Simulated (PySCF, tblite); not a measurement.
**4-fluorophenyl acetate (C8H7FO2): geometry, infrared bands and NMR shifts**

Wanted: the infrared bands and NMR shifts of 4-fluorophenyl acetate (C8H7FO2) (`CC(=O)Oc1ccc(F)cc1`), by calculation.

Programs: tblite 0.8.0 and PySCF 2.14.0, with density-fitted response routines of our own. Each step states its level of theory. These are calculated values for one molecule in the gas phase, unless marked as measured. Atoms are numbered from 0 throughout.

## Step 1: The starting structure

18 atoms, charge 0, multiplicity 1; geometry from: force field or distance geometry start.

Bonds of the start (Å): C0–C1 1.49, C1–O2 1.25, C1–O3 1.36, O3–C4 1.37, C4–C5 1.40, C5–C6 1.36, C6–C7 1.38, C7–F8 1.35, C7–C9 1.37, C9–C10 1.38, C10–C4 1.40, C0–H11 1.11, C0–H12 1.11, C0–H13 1.09, C5–H14 1.07, C6–H15 1.10, C9–H16 1.07, C10–H17 1.10.

## Step 2: Optimising the geometry with GFN2-xTB

The job: settings as JSON, then the geometry in Å.

```
{"job": {"kind": "relax", "xc": "GFN2-xTB", "basis": "xTB"}, "charge": 0, "multiplicity": 1}
C      3.459200    -0.584100     0.329400
C      1.985000    -0.522100     0.541400
O      1.471200    -1.062300     1.550700
O      1.196600     0.127400    -0.362200
C     -0.165400     0.257100    -0.286400
C     -0.932500    -0.734400    -0.905100
C     -2.286700    -0.630800    -0.869800
C     -2.902000     0.429900    -0.237100
F     -4.254300     0.458400    -0.241700
C     -2.182500     1.427400     0.377500
C     -0.802800     1.332000     0.338400
H      3.811500    -1.499400     0.851800
H      3.685100    -0.693800    -0.750000
H      4.009300     0.288700     0.681300
H     -0.416000    -1.537600    -1.379000
H     -2.857100    -1.436200    -1.345600
H     -2.621400     2.268200     0.870500
H     -0.206000     2.117900     0.824100
```

Command:

```
$ OMP_NUM_THREADS=1 python probes_run.py task.json out
```

The driver reads the jobs from task.json and runs them one after another.

What it wrote:

```text
step      E/eV     max force
  0    -913.00169    4.258
  1    -913.11076    4.799
  2    -913.24264    0.833
  3    -913.26681    0.412
  4    -913.30432    0.484
  5    -913.31669    0.299
  6    -913.32944    0.228
  7    -913.33957    0.255
  8    -913.34709    0.224
  9    -913.35198    0.188
 10    -913.35720    0.187
 11    -913.36263    0.251
 12    -913.36681    0.208
 13    -913.36937    0.109
 14    -913.37132    0.135
 15    -913.37307    0.130
 16    -913.37419    0.084
 17    -913.37466    0.048
 18    -913.37490    0.041
 19    -913.37511    0.046
 20    -913.37528    0.032
 21    -913.37540    0.027
 22    -913.37550    0.033
 23    -913.37563    0.043
 24    -913.37575    0.032
 25    -913.37585    0.024
 26    -913.37598    0.031
 27    -913.37614    0.054
 28    -913.37635    0.061
 29    -913.37657    0.043
 30    -913.37680    0.036
 31    -913.37709    0.047
 32    -913.37753    0.078
 33    -913.37809    0.090
 34    -913.37857    0.058
 35    -913.37891    0.051
 36    -913.37921    0.051
 37    -913.37961    0.079
 38    -913.38004    0.070
 39    -913.38033    0.036
 40    -913.38046    0.026
 41    -913.38052    0.026
 42    -913.38058    0.025
 43    -913.38062    0.015
 44    -913.38065    0.015
 45    -913.38068    0.015
 46    -913.38071    0.014
 47    -913.38074    0.011
 48    -913.38076    0.010
 49    -913.38078    0.014
 50    -913.38081    0.020
 51    -913.38085    0.019
 52    -913.38088    0.014
 53    -913.38091    0.015
 54    -913.38094    0.016
 55    -913.38101    0.027
 56    -913.38110    0.030
 57    -913.38121    0.027
 58    -913.38132    0.030
 59    -913.38145    0.035
 60    -913.38162    0.048
 61    -913.38189    0.043
 62    -913.38219    0.130
 63    -913.38261    0.085
 64    -913.38314    0.078
 65    -913.38453    0.140
 66    -913.38535    0.081
 67    -913.38293    0.643
 68    -913.38782    0.204
 69    -913.38940    0.106
 70    -913.39169    0.447
 71    -913.39423    0.375
 72    -913.40172    0.627
 73    -913.39565    0.696
 74    -913.40532    0.149
 75    -913.40626    0.257
 76    -913.40745    0.293
 77    -913.40928    0.246
 78    -913.41023    0.103
 79    -913.41127    0.112
 80    -913.41248    0.075
 81    -913.41340    0.091
 82    -913.41400    0.101
 83    -913.41455    0.126
 84    -913.41532    0.151
 85    -913.41622    0.185
 86    -913.41671    0.145
 87    -913.41755    0.197
 88    -913.41810    0.060
 89    -913.41850    0.046
 90    -913.41892    0.064
 91    -913.41916    0.053
 92    -913.41933    0.045
 93    -913.41949    0.035
 94    -913.41968    0.025
 95    -913.41979    0.043
 96    -913.41986    0.052
 97    -913.41992    0.023
 98    -913.41998    0.015
 99    -913.42004    0.017
100    -913.42014    0.023
101    -913.42027    0.027
102    -913.42043    0.027
103    -913.42062    0.030
104    -913.42080    0.032
105    -913.42096    0.026
106    -913.42110    0.024
107    -913.42123    0.023
108    -913.42135    0.023
109    -913.42143    0.024
110    -913.42149    0.027
111    -913.42155    0.024
112    -913.42160    0.030
113    -913.42171    0.027
114    -913.42176    0.024
115    -913.42182    0.026
116    -913.42187    0.028
117    -913.42193    0.023
118    -913.42200    0.026
119    -913.42207    0.022
120    -913.42213    0.016
121    -913.42217    0.011
122    -913.42218    0.009
```

Along the way: (not every step is listed)

```csv
step,energy from step 0 (eV),largest force (eV/Å)
0,0.0000,4.2576
1,-0.1091,4.7994
2,-0.2409,0.8330
3,-0.2651,0.4124
4,-0.3026,0.4835
5,-0.3150,0.2988
6,-0.3277,0.2278
7,-0.3379,0.2546
8,-0.3454,0.2237
18,-0.3732,0.0409
28,-0.3747,0.0612
38,-0.3783,0.0698
48,-0.3791,0.0099
58,-0.3796,0.0305
68,-0.3861,0.2039
78,-0.4085,0.1025
88,-0.4164,0.0605
98,-0.4183,0.0151
108,-0.4197,0.0230
117,-0.4202,0.0226
118,-0.4203,0.0262
119,-0.4204,0.0224
120,-0.4204,0.0161
121,-0.4205,0.0110
122,-0.4205,0.0093
```

Distances of close pairs at the start and the end, largest changes first:

```csv
bond,before (Å),after (Å),change (Å)
C1–O2,1.255,1.199,-0.056
C0–H11,1.111,1.086,-0.026
C5–C6,1.359,1.384,+0.025
C10–H17,1.100,1.078,-0.022
C0–H12,1.108,1.088,-0.020
C6–H15,1.096,1.078,-0.017
O3–C4,1.370,1.387,+0.016
C1–O3,1.364,1.348,-0.016
```

The next job starts from the end point, and lists it.

## Step 3: Vibrational analysis with GFN2-xTB

The job: settings as JSON, then the geometry in Å.

```
{"job": {"kind": "ir", "xc": "GFN2-xTB", "basis": "xTB"}, "charge": 0, "multiplicity": 1}
C      3.411686    -0.535232     0.312558
C      1.937895    -0.839361     0.333140
O      1.451421    -1.905649     0.585173
O      1.240663     0.273251     0.029423
C     -0.142563     0.275291    -0.067779
C     -0.870978    -0.780459    -0.599045
C     -2.247009    -0.675991    -0.701299
C     -2.869269     0.483535    -0.278424
F     -4.209659     0.584302    -0.382034
C     -2.155209     1.547883     0.243774
C     -0.782817     1.437768     0.349428
H      3.954581    -1.326969     0.819253
H      3.742916    -0.478774    -0.722695
H      3.602789     0.423802     0.785096
H     -0.373606    -1.679422    -0.923431
H     -2.834942    -1.483655    -1.106998
H     -2.671591     2.439685     0.561220
H     -0.193066     2.246313     0.750982
```

What it wrote:

```text
mode    cm-1     km/mol
  1      18.4      1.59
  2      31.6      1.60
  3      68.3      0.99
  4     121.5      1.47
  5     181.8      7.25
  6     298.2      0.41
  7     318.5      8.77
  8     371.5      1.23
  9     382.2      0.05
 10     405.4      1.38
 11     465.0     16.06
 12     491.8      2.28
 13     570.3     13.12
 14     598.6      0.32
 15     630.7      2.38
 16     665.8      1.81
 17     760.0     50.43
 18     817.2     58.86
 19     861.2      7.25
 20     863.8      5.32
 21     902.3      0.33
 22     916.1      0.13
 23     947.6     19.63
 24     996.4     43.22
 25    1004.8     27.47
 26    1016.7     61.65
 27    1115.8      3.14
 28    1161.6    225.45
 29    1168.2    598.92
 30    1171.9     22.84
 31    1250.0      0.30
 32    1259.7      1.50
 33    1323.9      3.45
 34    1366.5     49.60
 35    1415.3      4.27
 36    1440.7     15.60
 37    1443.5     11.32
 38    1471.3    194.88
 39    1587.9      3.14
 40    1599.6      6.89
 41    1790.0    423.80
 42    3025.9      2.88
 43    3052.7      2.75
 44    3070.3      6.93
 45    3106.8      4.89
 46    3112.7      6.16
 47    3116.5      8.55
 48    3127.6      1.50
```

The strongest bands and the atoms that carry them (share of the mass-weighted mode):

```csv
cm⁻¹,km/mol,atoms
760,50.4,"O3 32 %, F8 15 %"
817,58.9,"H14 17 %, H15 15 %, H16 14 %, H17 13 %"
1017,61.6,"C5 15 %, C10 12 %, C9 12 %, C6 11 %"
1162,225.4,"H15 37 %, H16 22 %"
1168,598.9,"C1 45 %, O3 16 %"
1366,49.6,"H12 28 %, H13 27 %, H11 24 %, C0 21 %"
1471,194.9,"C7 17 %, C4 14 %, C10 13 %, C5 11 %"
1790,423.8,"C1 63 %, O2 36 %"
```

## Step 4: NMR shieldings: PBE0/pcSseg-1

Same as in step 3 but for these lines:

```diff
@@ -1,2 +1,2 @@
-{"job": {"kind": "ir", "xc": "GFN2-xTB", "basis": "xTB"}, "charge": 0, "multiplicity": 1}
+{"job": {"kind": "nmr", "xc": "PBE0", "basis": "pcSseg-1"}, "charge": 0, "multiplicity": 1}
 C      3.411686    -0.535232     0.312558
```

Level: GIAO PBE0/pcSseg-1 NMR shielding, non-relativistic, gas phase.

What it wrote:

```text
coarse grid: 16288 points
cycle   1  E = -558.4192164252  dE =  2.161e+00  |g| = 9.702e-01  |ddm| = 4.169e+00
cycle   2  E = -558.0706194294  dE =  3.486e-01  |g| = 1.690e+00  |ddm| = 1.854e+00
cycle   3  E = -558.5769566109  dE = -5.063e-01  |g| = 3.090e-01  |ddm| = 1.350e+00
cycle   4  E = -558.5940009426  dE = -1.704e-02  |g| = 8.770e-02  |ddm| = 2.710e-01
cycle   5  E = -558.5951215596  dE = -1.121e-03  |g| = 3.188e-02  |ddm| = 7.127e-02
cycle   6  E = -558.5953376002  dE = -2.160e-04  |g| = 7.877e-03  |ddm| = 2.929e-02
cycle   7  E = -558.5953514365  dE = -1.384e-05  |g| = 2.994e-03  |ddm| = 9.745e-03
cycle   8  E = -558.5953535745  dE = -2.138e-06  |g| = 6.765e-04  |ddm| = 3.120e-03
final grid: 161288 points
cycle   9  E = -558.6874599311  dE = -3.298e-05  |g| = 1.374e-02  |ddm| = 4.392e-02
cycle  10  E = -558.6874152611  dE =  4.467e-05  |g| = 2.107e-02  |ddm| = 2.399e-02
cycle  11  E = -558.6874953096  dE = -8.005e-05  |g| = 2.025e-03  |ddm| = 1.457e-02
cycle  12  E = -558.6874960176  dE = -7.080e-07  |g| = 6.126e-04  |ddm| = 1.658e-03
cycle  13  E = -558.6874960797  dE = -6.210e-08  |g| = 1.771e-04  |ddm| = 5.463e-04
cycle  14  E = -558.6874960856  dE = -5.928e-09  |g| = 4.206e-05  |ddm| = 1.666e-04
cycle  15  E = -558.6874960859  dE = -3.229e-10  |g| = 2.003e-05  |ddm| = 5.215e-05
converged SCF energy = -558.6874960859

GIAO shielding tensors (ppm)
atom      isotropic    diamagn.    paramagn.     s11        s22        s33       span
  0 C      162.607     249.452     -86.845    139.134    155.517    193.169     54.035
  1 C       13.065     249.201    -236.136    -96.602     67.718     68.080    164.682
  2 O     -112.337     404.664    -517.002   -412.002   -219.309    294.299    706.301
  3 O       90.770     406.748    -315.978    -67.158    129.652    209.817    276.975
  4 C       33.534     255.820    -222.286    -58.123     45.941    112.785    170.909
  5 C       57.549     256.815    -199.266    -28.914     26.773    174.790    203.704
  6 C       65.918     256.971    -191.053    -18.895     48.783    167.867    186.762
  7 C       17.644     257.271    -239.627    -66.267     33.151     86.049    152.315
  8 F      291.003     477.871    -186.868    208.183    304.123    360.703    152.520
  9 C       65.529     257.146    -191.617    -20.250     49.199    167.637    187.887
 10 C       59.794     254.668    -194.874    -27.740     42.516    164.604    192.344
 11 H       29.684      26.429       3.255     25.625     28.064     35.364      9.738
 12 H       29.215      27.937       1.278     26.290     27.579     33.775      7.485
 13 H       29.368      29.105       0.263     24.899     29.213     33.993      9.094
 14 H       23.576      34.247     -10.671     18.528     23.006     29.194     10.666
 15 H       24.366      29.605      -5.239     20.745     25.128     27.224      6.479
 16 H       24.363      29.053      -4.691     20.746     25.215     27.127      6.381
 17 H       24.416      33.067      -8.650     20.464     24.606     28.179      7.715
```

Wall time 55 s (1 thread of Arm Neoverse V1, shared host); peak memory 0.91 GiB.

Shifts follow as δ = σ(reference) − σ, with reference shieldings (ppm) from runs at the same level and on the same kind of geometry: 1H TMS 31.72, 13C TMS 186.9, 19F CFCl3 170.9, 17O H2O 336.1. The references are single molecules in the gas phase, so shifts against H2O, NH3, PH3, H3PO4 or CFCl3 are not on the usual liquid scales and can be off by tens of ppm. Atoms listed in one row are averaged.

```csv
atoms,environment,σ (ppm),δ (ppm),δ scaled to CDCl3
C1,ester carbonyl carbon,13.1,173.9,167.8
C7,aromatic carbon bearing fluorine,17.6,169.3,163.3
C4,aromatic carbon bearing oxygen,33.5,153.4,147.8
"C5, C10",aromatic CH,58.7,128.3,123.3
"C6, C9",aromatic CH,65.7,121.2,116.4
C0,methyl carbon α to a carbonyl,162.6,24.3,21.8
"H14, H17",hydrogen on an aromatic CH,24.00,7.72,7.38
"H15, H16",hydrogen on an aromatic CH,24.36,7.35,7.04
"H11, H12, H13",hydrogen on a methyl carbon α to a carbonyl,29.42,2.29,2.27
O2,ester carbonyl oxygen,-112.3,448.4,–
O3,ester alkoxy oxygen,90.8,245.3,–
F8,aryl fluorine,291.0,-120.1,–
```

The scaled column applies a straight-line fit of computed shieldings to shifts measured in CDCl3, and one for carbons that bear F (root-mean-square error 0.16 ppm for H, 1.9 ppm for C).

Charges from the same density, by scheme (e):

```csv
atoms,Mulliken,IAO,Hirshfeld,ESP fit
C0,-0.24,-0.48,-0.12,-0.66
C1,0.37,0.53,0.22,0.87
O2,-0.39,-0.45,-0.25,-0.55
O3,-0.48,-0.32,-0.09,-0.47
C4,0.18,0.17,0.06,0.40
"C5, C10",-0.05,-0.16,-0.06,-0.27
"C6, C9",-0.14,-0.19,-0.06,-0.27
C7,0.33,0.29,0.09,0.34
F8,-0.28,-0.27,-0.09,-0.20
```

Mayer bond orders: C0–C1 1.01, C1–O2 2.00, C1–O3 1.04, O3–C4 0.85, C4–C5 1.42, C5–C6 1.41, C6–C7 1.43, C7–F8 0.89, C7–C9 1.42, C9–C10 1.42, C10–C4 1.43.

Ring of atoms C4, C5, C6, C7, C9, C10: NICS(0) -11.3, NICS(1) -11.3, NICS(1)zz -27.2 ppm (means of both faces).

## Step 5: Results

| quantity | value |
| --- | --- |
| strongest single infrared mode (GFN2-xTB) | 1168 cm⁻¹, 599 km/mol |
| zero-point energy (GFN2-xTB) | 81.3 kcal/mol |
| 13C shifts against TMS (PBE0/pcSseg-1, means over atoms taken as alike) | 173.9, 169.3, 153.4, 128.3, 121.2, 24.3 ppm |
| 1H shifts against TMS (PBE0/pcSseg-1, means over atoms taken as alike) | 7.72, 7.35, 2.29 ppm |
| 17O shifts against H2O (PBE0/pcSseg-1) | 448.4, 245.3 ppm |
| 19F shifts against CFCl3 (PBE0/pcSseg-1) | -120.1 ppm |

The optimisation took 122 steps and gained 0.420 eV; among the close pairs (by a distance rule), C1–O2 changed most, from 1.255 to 1.199 Å. All 48 modes are real, so the xTB geometry is a minimum. Unscaled tight-binding wavenumbers are off by several per cent, some by more. Its intensities can rank the bands wrongly. The most deshielded carbon is C1 (ester carbonyl carbon), at 173.9 ppm: it is a carbonyl in resonance with an O or N lone pair, the region of acids, esters and amides. At PBE0/pcSseg-1: The largest span, 706 ppm, is at O2, where the paramagnetic term is -517 ppm. NICS(1)zz of -27 ppm above the planar ring from C4 marks a diatropic (aromatic) ring current.
